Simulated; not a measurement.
# Cu16CO slab: relaxing the atoms and phonons

The task, for Cu16CO slab: 2 runs in a chain (relaxing the atoms and phonons).

Method: DFT LDA, scalar-relativistic, plane waves, PAW.

## (1) Starting point

It takes space group Cm (No. 8, monoclinic). Conventional cell: a = 8.855 Å, b = 5.112 Å, c = 24.261 Å, α = 90.00°, β = 90.00°, γ = 90.00°. Around Cu (site symmetry 1) lie 9 Cu at 2.56 Å. Around Cu (site symmetry m) lie 9 Cu at 2.56 Å. Around Cu (site symmetry m) lie 12 Cu at 2.56 Å. Around Cu (site symmetry 1) lie 12 Cu at 2.56 Å. Only part of the 14 independent sites is listed.

Coordinates:

```cif
data_structure
_symmetry_space_group_name_H-M 'Cm'
_symmetry_Int_Tables_number 8
_cell_length_a 8.8549
_cell_length_b 5.1124
_cell_length_c 24.2614
_cell_angle_alpha 90.000
_cell_angle_beta 90.000
_cell_angle_gamma 90.000
_cell_volume 1098.30
loop_
_atom_site_label
_atom_site_type_symbol
_atom_site_symmetry_multiplicity
_atom_site_Wyckoff_symbol
_atom_site_fract_x
_atom_site_fract_y
_atom_site_fract_z
_atom_site_occupancy
Cu1 Cu 4 b 0.25000 0.75000 0.37096 1
Cu2 Cu 2 a 0.50000 0.50000 0.37096 1
Cu3 Cu 2 a 0.50000 0.00000 0.37096 1
Cu4 Cu 2 a 0.33333 0.50000 0.45699 1
Cu5 Cu 2 a 0.33333 0.00000 0.45699 1
Cu6 Cu 4 b 0.58333 0.25000 0.45699 1
Cu7 Cu 4 b 0.41667 0.75000 0.54301 1
Cu8 Cu 2 a 0.66667 0.50000 0.54301 1
Cu9 Cu 2 a 0.66667 0.00000 0.54301 1
Cu10 Cu 4 b 0.25000 0.75000 0.62904 1
Cu11 Cu 2 a 0.50000 0.50000 0.62904 1
Cu12 Cu 2 a 0.50000 0.00000 0.62904 1
C1 C 2 a 0.25000 0.50000 0.68881 1
O1 O 2 a 0.25000 0.50000 0.73703 1
```

## (2) Relaxing the atoms: Cu16CO slab, no spin

The input, input.yaml:

```yaml
crystal:
  lattice:
    - [5.112382028, 0.0, 0.0]
    - [2.556191014, 4.4274527101, 0.0]
    - [0.0, 0.0, 24.2613636694]
  atoms:
    - { symbol: Cu, position: [0.0, 0.0, 0.3709601868] }
    - { symbol: Cu, position: [0.5, 0.0, 0.3709601868] }
    - { symbol: Cu, position: [0.0, 0.5, 0.3709601868] }
    - { symbol: Cu, position: [0.5, 0.5, 0.3709601868] }
    - { symbol: Cu, position: [0.1666666667, 0.1666666667, 0.4569867289] }
    - { symbol: Cu, position: [0.6666666667, 0.1666666667, 0.4569867289] }
    - { symbol: Cu, position: [0.1666666667, 0.6666666667, 0.4569867289] }
    - { symbol: Cu, position: [0.6666666667, 0.6666666667, 0.4569867289] }
    - { symbol: Cu, position: [-0.1666666667, 0.3333333333, 0.5430132711] }
    - { symbol: Cu, position: [0.3333333333, 0.3333333333, 0.5430132711] }
    - { symbol: Cu, position: [-0.1666666667, 0.8333333333, 0.5430132711] }
    - { symbol: Cu, position: [0.3333333333, 0.8333333333, 0.5430132711] }
    - { symbol: Cu, position: [0.0, 0.0, 0.6290398132] }
    - { symbol: Cu, position: [0.5, 0.0, 0.6290398132] }
    - { symbol: Cu, position: [0.0, 0.5, 0.6290398132] }
    - { symbol: Cu, position: [0.5, 0.5, 0.6290398132] }
    - { symbol: C, position: [0.25, 0.0, 0.688805621] }
    - { symbol: O, position: [0.25, 0.0, 0.7370304453] }
scf:
  occupations: { method: gaussian, width: 0.1 }
output:
  forces: true
  write_density: true
  write_potential: true
  elf: true
  volumetric_format: npy
hamiltonian:
  xc: lda
kpoints:
  mp_grid: { grid: [6, 6, 1] }
efield:
  axis: 3
  dipole_correction: true
relax:
  f_tol: 0.01
  max_steps: 80
  constraints: [{ sites: [0, 1, 2, 3, 4, 5, 6, 7] }]
```

Command:

```bash
$ dft run input.yaml --threads 8 --pin off --max-ram 12288MiB --backend cpu --events-out ev --progress --plain --runs-dir out
```

What it wrote:

```text
Warning: RAYON_NUM_THREADS=8 ignored (pool sized by the plan → 8); use --threads N
Engine: dft, aarch64-unknown-linux-gnu
Pseudopotentials: kind: paw
Pseudopotential: Cu, paw, valence charge 19, recommended cutoff 420 eV (normal), Cu.paw
Pseudopotential: C, paw, valence charge 4, recommended cutoff 420 eV (normal), C.paw
Pseudopotential: O, paw, valence charge 6, recommended cutoff 420 eV (normal), O.paw
Functional definition: SPW92
  exchange = slater_x
  correlation = pw_c
Crystal: 18 atoms, lattice volume = 549.152 Å³
Basis set: ecut = 420 eV, 10803 PW (Γ)
Bands: 189, of which v1, the nominal top of the filled ones, is band 157 counted from 1 (156 counted from 0)
Symmetry: 2 space group operations
Space group: Cm (ITA 8), of the structure as read, at distance tolerance 8.2e-5 Å
k-points: 13 of 36 (time reversal used)
Non-local potential: Cu, projectors of the file, l = 0: 3, l = 1: 2, l = 2: 3, l = 3: 1
Non-local potential: C, projectors of the file, l = 0: 2, l = 1: 2, l = 2: 1
Non-local potential: O, projectors of the file, l = 0: 2, l = 1: 2, l = 2: 1
PAW form: soft (Blöchl's): semilocal exchange-correlation on the pseudo side does not see the compensation charge
PAW frozen core: Cu, regenerated for the run's functional, and the local potential with it (the file was generated under x = pbe(κ = 0.804, μ = 0.2195149727645171), c = pbe(β = 0.06672455060314922))
PAW frozen core: C, regenerated for the run's functional, and the local potential with it (the file was generated under x = pbe(κ = 0.804, μ = 0.2195149727645171), c = pbe(β = 0.06672455060314922))
PAW frozen core: O, regenerated for the run's functional, and the local potential with it (the file was generated under x = pbe(κ = 0.804, μ = 0.2195149727645171), c = pbe(β = 0.06672455060314922))
PAW one-centre angular grid: Cu, 590 points (default); XC on 64 Gauss nodes
PAW one-centre angular grid: C, 110 points (default); XC on 64 Gauss nodes
PAW one-centre angular grid: O, 110 points (default); XC on 64 Gauss nodes
Initial density: superposition of atomic densities (neutral atoms: chi_scale 0, normalization atom), corrected by the library's trained network
Initial wavefunctions: pseudopotential atomic-orbital guess
Functional: x = slater, c = lda
SCF iter   1: F=—  HF=-105683.012444 eV  |F-HF|=—  |Δ(HF+E_count)|=         —  Δρ=1.38e-2  dr2=8.70e-1  ethr=1.77e-3  p=-0.129 e·Å  D=-4.26e-2 V/Å  ΔV_dip=1.03 eV  dr2_dipole=2.27e-1  V_vac-E_F(+/−)=6.02/4.98 eV  ⟨swp⟩=6.9  Hψ=10363  notcnv=0  defer=211
efield: sawtooth ramp at fractional position 0.0040 (placed from the atoms, in the widest stretch of the axis that holds none; the zero of the levels goes with the place), width 0.1000; the density the first Hamiltonian is built on has a dipole p = -0.129 e·Å; the dipole correction subtracts the counter field D = -4.26e-2 V/Å, which shifts the + side's vacuum level by +1.03 eV against the − side's; the planar-averaged density in the ramp window peaks in size at 8.8e-5 e/Å³
preconditioner: auto → LDOS  [insulator: Δε(μ)=0.159 eV  Ē_g=8.710 eV  σ=0.100 eV  W_gap=0.74  n_scr=126 (ndim 8)  ℏωp=21.6 eV  f_vac=0.588  D(μ)=2.83/eV (n_scr^D=6)  ε∞_Penn≈7.2  β→1.0]
SCF iter   2: F=—  HF=-105684.176485 eV  |F-HF|=—  |Δ(HF+E_count)|=    1.16e0  Δρ=4.03e-2  dr2=5.17e0  ethr=2.77e-4  p=-0.024 e·Å  D=-7.92e-3 V/Å  ΔV_dip=0.19 eV  dr2_dipole=1.68e-1  V_vac-E_F(+/−)=5.72/5.53 eV  ⟨swp⟩=3.0  Hψ=5932  notcnv=0  defer=307  recentre
SCF iter   3: F=—  HF=-105682.869629 eV  |F-HF|=—  |Δ(HF+E_count)|=    1.31e0  Δρ=4.87e-3  dr2=9.02e-2  ethr=2.77e-4  p=-0.087 e·Å  D=-2.87e-2 V/Å  ΔV_dip=0.70 eV  dr2_dipole=1.35e-2  V_vac-E_F(+/−)=5.81/5.11 eV  ⟨swp⟩=2.5  Hψ=4859  notcnv=0  defer=304
SCF iter   4: F=—  HF=-105682.848424 eV  |F-HF|=—  |Δ(HF+E_count)|=   2.12e-2  Δρ=1.49e-3  dr2=1.44e-2  ethr=2.87e-5  p=-0.069 e·Å  D=-2.26e-2 V/Å  ΔV_dip=0.55 eV  dr2_dipole=3.68e-3  V_vac-E_F(+/−)=5.71/5.16 eV  ⟨swp⟩=2.7  Hψ=4177  notcnv=0  defer=304
SCF iter   5: F=—  HF=-105682.847607 eV  |F-HF|=—  |Δ(HF+E_count)|=   8.18e-4  Δρ=6.20e-4  dr2=1.32e-3  ethr=4.58e-6  p=-0.065 e·Å  D=-2.16e-2 V/Å  ΔV_dip=0.52 eV  dr2_dipole=1.26e-5  V_vac-E_F(+/−)=5.68/5.16 eV  ⟨swp⟩=2.0  Hψ=3226  notcnv=0  defer=304
SCF iter   6: F=—  HF=-105682.848444 eV  |F-HF|=—  |Δ(HF+E_count)|=   8.38e-4  Δρ=3.13e-4  dr2=3.67e-4  ethr=4.22e-7  p=-0.063 e·Å  D=-2.08e-2 V/Å  ΔV_dip=0.50 eV  dr2_dipole=2.00e-5  V_vac-E_F(+/−)=5.67/5.16 eV  ⟨swp⟩=2.7  Hψ=3946  notcnv=0  defer=304
SCF iter   7: F=—  HF=-105682.848616 eV  |F-HF|=—  |Δ(HF+E_count)|=   1.72e-4  Δρ=1.54e-4  dr2=8.42e-5  ethr=1.17e-7  p=-0.063 e·Å  D=-2.08e-2 V/Å  ΔV_dip=0.50 eV  dr2_dipole=1.75e-8  V_vac-E_F(+/−)=5.67/5.16 eV  ⟨swp⟩=2.2  Hψ=3330  notcnv=0  defer=304
SCF iter   8: F=—  HF=-105682.848685 eV  |F-HF|=—  |Δ(HF+E_count)|=   6.84e-5  Δρ=4.05e-5  dr2=5.48e-6  ethr=2.68e-8  p=-0.063 e·Å  D=-2.08e-2 V/Å  ΔV_dip=0.50 eV  dr2_dipole=6.49e-7  V_vac-E_F(+/−)=5.67/5.16 eV  ⟨swp⟩=2.2  Hψ=3288  notcnv=0  defer=304
SCF iter   9: F=-105682.848727 eV  HF=-105682.848719 eV  |F-HF|=8.21e-6  |Δ(HF+E_count)|=   3.40e-5  Δρ=1.85e-5  dr2=1.22e-6  ethr=7.96e-10  p=-0.063 e·Å  D=-2.07e-2 V/Å  ΔV_dip=0.50 eV  dr2_dipole=1.73e-9  V_vac-E_F(+/−)=5.67/5.17 eV  ⟨swp⟩=11.3  Hψ=22875  notcnv=0
SCF 1 converged in 9 iterations: F = -105682.848727 eV  dr2 = 1.22e-6
relax step   1: F+E_penalty+E_count = -105682.84872698 eV  Δ(F+E_penalty+E_count) = +0.000e0 eV  max|allowed force component| = 1.090e0 eV/Å  Δτ_max = 0.0000 Å  (9 SCF iters, dr2 threshold 2.50e-6 eV, accepted)
[... from here on, the SCF cycles and remarks between the steps are left out ...]
relax step   2: F+E_penalty+E_count = -105683.03147730 eV  Δ(F+E_penalty+E_count) = -1.828e-1 eV  max|allowed force component| = 3.797e-1 eV/Å  Δτ_max = 0.1119 Å  (8 SCF iters, dr2 threshold 7.42e-5 eV, accepted)
relax step   3: F+E_penalty+E_count = -105683.11514153 eV  Δ(F+E_penalty+E_count) = -8.366e-2 eV  max|allowed force component| = 1.144e-1 eV/Å  Δτ_max = 0.1697 Å  (9 SCF iters, dr2 threshold 9.01e-6 eV, accepted)
relax step   4: F+E_penalty+E_count = -105683.12261176 eV  Δ(F+E_penalty+E_count) = -7.470e-3 eV  max|allowed force component| = 6.033e-2 eV/Å  Δτ_max = 0.0744 Å  (7 SCF iters, dr2 threshold 1.19e-6 eV, accepted)
relax step   5: F+E_penalty+E_count = -105683.13828856 eV  Δ(F+E_penalty+E_count) = -1.568e-2 eV  max|allowed force component| = 3.649e-1 eV/Å  Δτ_max = 0.2000 Å  (9 SCF iters, dr2 threshold 3.31e-7 eV, accepted)
relax step   6: F+E_penalty+E_count = -105683.16193861 eV  Δ(F+E_penalty+E_count) = -2.365e-2 eV  max|allowed force component| = 5.351e-1 eV/Å  Δτ_max = 0.2000 Å  (6 SCF iters, dr2 threshold 3.70e-5 eV, accepted)
relax step   7: F+E_penalty+E_count = -105683.19340594 eV  Δ(F+E_penalty+E_count) = -3.147e-2 eV  max|allowed force component| = 4.627e-1 eV/Å  Δτ_max = 0.1612 Å  (7 SCF iters, dr2 threshold 1.00e-4 eV, accepted)
relax step   8: F+E_penalty+E_count = -105683.21778855 eV  Δ(F+E_penalty+E_count) = -2.438e-2 eV  max|allowed force component| = 2.071e-1 eV/Å  Δτ_max = 0.1926 Å  (7 SCF iters, dr2 threshold 1.00e-4 eV, accepted)
relax step   9: F+E_penalty+E_count = -105683.23209385 eV  Δ(F+E_penalty+E_count) = -1.431e-2 eV  max|allowed force component| = 2.843e-2 eV/Å  Δτ_max = 0.0892 Å  (7 SCF iters, dr2 threshold 8.60e-6 eV, accepted)
relax step  10: F+E_penalty+E_count = -105683.23220532 eV  Δ(F+E_penalty+E_count) = -1.115e-4 eV  max|allowed force component| = 5.264e-3 eV/Å  Δτ_max = 0.0065 Å  (7 SCF iters, accepted)
NSCF: frozen V_eff on 13 k-points
the band table was solved once a step of the walk had ended and its energy, with any forces and stress, was formed, with the checks that follow a solve (11290 applications of the Hamiltonian). They found nothing against the state; the energy, forces and stress were not computed again (output.eigenvalues in the input reference)
WARN: The output density's exchange-correlation potential varies sharply where the density is thin. Do not read a vacuum level from v_tot or v_xc, or from such a field of the output density. On a cell that repeats whose density bears no net charge and no dipole along the vacuum's axis use v_es (v_loc + v_h of the components); under efield.dipole_correction with no amplitude use v_es + v_field, which holds any external_charges[].barrier, or the levels of the report's work_function block, which leave it out; under a non-zero efield.amplitude the vacuum is tilted and has no level; on a cell that repeats and bears such a dipole with no correction it is tilted too, and efield.dipole_correction with no amplitude gives each side of its ramp a level where efield: is served; in a cell that repeats whose density bears a net charge (total_charge, or a fill off its count) it is curved and has none; of a slab under crystal.periodic whose density bears no net charge use v_es, which has a level on each side, short of where the two are joined; of another it falls or rises all the way out and has none; of a slab beside external_charges read slab_vacuum_level instead, which it has where they leave it neutral. The grid or the basis barely resolves most such structure, and the values can differ between equally converged runs; as a rule a tighter scf.convergence.dr2_threshold does not remove it. Where the density itself ripples (under the LDA too) a higher basis.ecutwfc lessens it. The files hold the spikes' plane waves up to the density's cutoff. Files: v_tot_of_output_density and the like, and their columns of v_z.tsv (output.write_potential); v_xc_of_output_density and the like, and their columns of v_comp_z.tsv (output.write_potential_components). Measured: with its Gaussian average of σ = 0.25 Å subtracted twice, the exchange-correlation potential is over 0.1 eV at 126 of the grid points where the equally averaged density (valence and model cores) is under 1e-3 e/Å³, and 0.212 eV at the most among them, at an averaged density of 1.0e-5 e/Å³. The input density's (outcome.potential() and, of a run that writes arrays, v_tot and v_xc) is over 0.1 eV, so measured, at 123 points of its own thin density, 0.212 eV at the most. See output.write_potential in the manual, Limitations
SCF converged after 7 iterations
Free energy (F): -105683.232205 eV
Harris-Foulkes:  -105683.232205 eV  (|F-HF|=1.06e-8)
Internal energy: -105683.215399 eV  (E = F + TS)
E sigma→0 (E₀):  -105683.223802 eV
Entropy (-TS):   -0.016806 eV (-0.934 meV/atom)
Fermi energy:    2.518758 eV
Dipole field:    D = -0.021093 V/Å  (p = -0.064012 e·Å, saw-weighted, corrected)
Work function:   Φ+ = 5.6621 eV   Φ− = 5.1503 eV
Levels:          The Fermi level and band energies are counted from a zero that moves with the ramp; work functions are not
--- Per-component energies (eV) ---
  E_band       = -10118.201105
  E_kinetic    = 5066.478743
  E_local      = -756118.577485  (includes V_loc(G=0)·N_el)
  E_nonlocal   = 6392.884416
  E_hartree    = 371913.877836
  E_xc         = -1538.335817
  E_vxc        = -1991.660298  (∫ρ·V_xc dr)
  E_paw        = -25736.149941  (= ΣΔE_a)
  E_vpaw       = -7286.944605  (= ΣTr[D̂ρ^β])
  E_aug_tail   = 0.005793  (compensation charges beyond the density's cutoff)
  E_efield     = 0.000675  (sawtooth field / dipole correction)
  E_vefield    = -8.155329  (∫n·V_field dr)
  E_ewald      = 294329.246066
  E_core_change = 7.354315  (= ΣΔE_core)
  E_smearing   = -0.016806  (= −TS)
  E_closure    = 0.000000  (closes the sum)
  Σ components = -105683.232205   (vs F -105683.232205, Δ=0.00e0)
--- Forces (eV/Å), atoms counted from 1 ---
  atom   1  Cu     0.01725631     0.00993409     0.47733411
  atom   2  Cu    -0.01725631     0.00993409     0.47733411
  atom   3  Cu     0.00000000    -0.01994400     0.47729723
  atom   4  Cu     0.00000000     0.00005611     0.46386636
  atom   5  Cu     0.00000000    -0.00037090    -0.52214021
  atom   6  Cu     0.00000000    -0.09904427    -0.45841974
  atom   7  Cu    -0.08547081     0.04867371    -0.45823016
  atom   8  Cu     0.08547081     0.04867371    -0.45823016
  atom   9  Cu    -0.00001017    -0.00010409    -0.00059453
  atom  10  Cu     0.00001017    -0.00010409    -0.00059453
  atom  11  Cu     0.00000000    -0.00023712     0.00073184
  atom  12  Cu     0.00000000    -0.00055088     0.00035335
  atom  13  Cu    -0.00058135     0.00077462    -0.00115257
  atom  14  Cu     0.00058135     0.00077462    -0.00115257
  atom  15  Cu     0.00000000     0.00071040    -0.00006478
  atom  16  Cu     0.00000000     0.00083314     0.00177414
  atom  17  C      0.00000000    -0.00040449     0.00526427
  atom  18  O      0.00000000     0.00027322    -0.00396146
  max |Σ_I F_I| component: 5.85e-4 eV/Å
--- Band table (eV; the first three rows and the last of 13) ---
  k-point 0: bands = ["-109.6409", "-109.6336", "-109.6335", "-109.3705", "-109.3292", "-109.3212", "-109.3211", "-109.3150", "-109.3089", "-109.3089", "-109.2561", "-109.0786", "-108.9964", "-108.9887", "-108.9887", "-108.9666", "-67.6141", "-67.5715", "-67.5714", "-67.4426", "-67.4424", "-67.4119", "-67.3671", "-67.3299", "-67.3297", "-67.2258", "-67.2089", "-67.1983", "-67.1983", "-67.1949", "-67.1949", "-67.1842", "-67.1530", "-67.1463", "-67.1462", "-67.1344", "-67.1344", "-67.1194", "-67.1182", "-67.1106", "-67.1106", "-67.0920", "-67.0919", "-67.0896", "-67.0867", "-67.0866", "-67.0801", "-67.0526", "-67.0526", "-66.9193", "-66.9192", "-66.8898", "-66.8790", "-66.8790", "-66.8575", "-66.8238", "-66.8206", "-66.8206", "-66.7937", "-66.7937", "-66.7469", "-66.7397", "-66.7397", "-66.7230", "-20.8185", "-8.1149", "-6.5965", "-5.3621", "-4.6225", "-4.5117", "-4.5117", "-3.2850", "-2.7893", "-2.6546", "-2.6544", "-2.5581", "-2.5093", "-2.4934", "-2.4933", "-2.1318", "-2.1318", "-2.0598", "-2.0466", "-2.0465", "-1.9621", "-1.8364", "-1.8364", "-1.7490", "-1.5369", "-1.5368", "-1.4111", "-1.0283", "-1.0283", "-0.8855", "-0.8197", "-0.8148", "-0.8146", "-0.7261", "-0.7258", "-0.7001", "-0.6708", "-0.6708", "-0.6388", "-0.6387", "-0.6222", "-0.5588", "-0.5505", "-0.5505", "-0.5233", "-0.5233", "-0.4005", "-0.2742", "-0.2434", "-0.2434", "-0.2132", "-0.2031", "-0.2030", "-0.0986", "-0.0984", "0.1295", "0.1302", "0.1395", "0.2491", "0.2493", "0.3448", "0.3683", "0.3685", "0.4859", "0.4860", "0.5371", "0.5810", "0.5814", "0.6238", "0.6991", "0.6992", "0.7799", "0.7832", "0.7833", "0.7968", "0.7968", "0.8079", "0.8094", "0.8163", "0.8164", "0.8618", "0.8620", "0.9287", "0.9415", "0.9416", "1.1142", "1.1238", "1.1238", "1.6165", "1.9495", "1.9501", "2.1864", "2.7644", "2.9680", "2.9685", "3.4275", "3.4790", "3.4798", "3.8937", "3.8941", "3.9221", "4.6522", "4.6525", "5.6800", "6.7937", "6.7950", "7.0739", "7.1412", "7.5641", "7.8714", "7.8723", "8.3145", "8.4497", "8.6817", "9.2980", "9.2987", "9.5100", "10.1047", "10.2721", "10.7004", "11.0489", "11.0499", "11.5160", "11.5166", "11.8653"]
[... 3 lines left out ...]
--- Relaxed structure (10 steps of the walk, 10 accepted, 0 SCFs on fresh bases) ---
  F+E_penalty+E_count = -105683.23220532 eV   max|allowed force component| = 5.264e-3 eV/Å
  atoms:
    - { symbol: Cu, position: [0.0, 0.0, 0.3709601868] }
    - { symbol: Cu, position: [0.5, 0.0, 0.3709601868] }
    - { symbol: Cu, position: [0.0, 0.5, 0.3709601868] }
    - { symbol: Cu, position: [0.5, 0.5, 0.3709601868] }
    - { symbol: Cu, position: [0.16666666664999993, 0.16666666670000002, 0.4569867289] }
    - { symbol: Cu, position: [0.66666666665, 0.16666666670000002, 0.4569867289] }
    - { symbol: Cu, position: [0.16666666665000002, 0.6666666667, 0.4569867289] }
    - { symbol: Cu, position: [0.6666666666499999, 0.6666666667, 0.4569867289] }
    - { symbol: Cu, position: [-0.16528102668957262, 0.3325622962936616, 0.5373939283541617] }
    - { symbol: Cu, position: [0.33271873039591104, 0.3325622962936616, 0.5373939283541617] }
    - { symbol: Cu, position: [-0.16661862369206587, 0.8332372473841316, 0.5405909645425659] }
    - { symbol: Cu, position: [0.3327161064741763, 0.8345677870516471, 0.5373915754240168] }
    - { symbol: Cu, position: [0.0004409075301989578, 1.8483811159305834e-5, 0.621317366056953] }
    - { symbol: Cu, position: [0.4995406086586417, 1.8483811159305834e-5, 0.621317366056953] }
    - { symbol: Cu, position: [0.0004152464857892224, 0.49916950702842156, 0.6213069106517068] }
    - { symbol: Cu, position: [0.5001339358613544, 0.49973212827729135, 0.6166842043986163] }
    - { symbol: C, position: [0.1667713040459619, 0.1664573919080762, 0.676877249808549] }
    - { symbol: O, position: [0.1667751555803258, 0.1664496888393484, 0.7248925982498824] }
```

Wall time 3.8 min (8 threads of Arm Neoverse V2, shared host); peak memory 4.6 GiB.

Relaxation path:

| step | energy from step 1 (eV/cell) | largest force component (eV/Å) |
| --- | --- | --- |
| 1 | 0.0000 | 1.0896 |
| 2 | -0.1827 | 0.3797 |
| 3 | -0.2664 | 0.1144 |
| 4 | -0.2739 | 0.0603 |
| 5 | -0.2896 | 0.3649 |
| 6 | -0.3132 | 0.5351 |
| 7 | -0.3447 | 0.4627 |
| 8 | -0.3691 | 0.2071 |
| 9 | -0.3834 | 0.0284 |
| 10 | -0.3835 | 0.0053 |

Step 1 is the start.

The cell repeats along c, and a dipole correction in the vacuum removes the field between the copies.

Atoms 1, 2, 3, 4, 5, 6, 7, 8, counted from 1, stay fixed.

Density in a lattice plane of the grid's cell (edges 5.11 and 24.26 Å, at 0.166 of the third edge), which holds Cu and C and O.

Ten even steps from ' ' (0.00 e/Å³) to '@' (45.12 e/Å³):
```
            
            
            
            
            
            
            
            
            
            
  @@    @@  
            
            
            
            
            
            
            
            
            
```
Columns run along the first of these edges and rows up along the second, over one cell in 6 and 20 even steps from the bottom left corner. Atoms in the plane (fractional): Cu at (0.17, 0.46), Cu at (0.67, 0.46), C at (0.17, 0.68), O at (0.17, 0.72).

ELF in the same plane.

Values, 12 rows by 6 columns:
```
0.00 0.00 0.00 0.00 0.00 0.00
0.00 0.00 0.00 0.00 0.00 0.00
0.71 0.89 0.71 0.05 0.00 0.05
0.65 0.44 0.64 0.17 0.23 0.18
0.21 0.21 0.21 0.23 0.24 0.23
0.23 0.19 0.22 0.23 0.19 0.22
0.21 0.16 0.21 0.21 0.17 0.21
0.19 0.29 0.19 0.18 0.26 0.18
0.01 0.01 0.01 0.01 0.01 0.01
0.00 0.00 0.00 0.00 0.00 0.00
0.00 0.00 0.00 0.00 0.00 0.00
0.00 0.00 0.00 0.00 0.00 0.00
```
Columns run along the first of these edges and rows up along the second, over one cell in 6 and 12 even steps from the bottom left corner. Atoms in the plane (fractional): Cu at (0.17, 0.46), Cu at (0.67, 0.46), C at (0.17, 0.68), O at (0.17, 0.72).

Both are smooth fields of the valence electrons: close to the nuclei they are not physical.

Outside the cores ELF peaks at 0.90 beside O, off the lines to its neighbours, 0.5 Å from O; 0.85 beside C, off the lines to its neighbours, 0.5 Å from C; 0.83 on the C–O line, 0.5 Å from C.

(Part 1 of 2 ends here.)
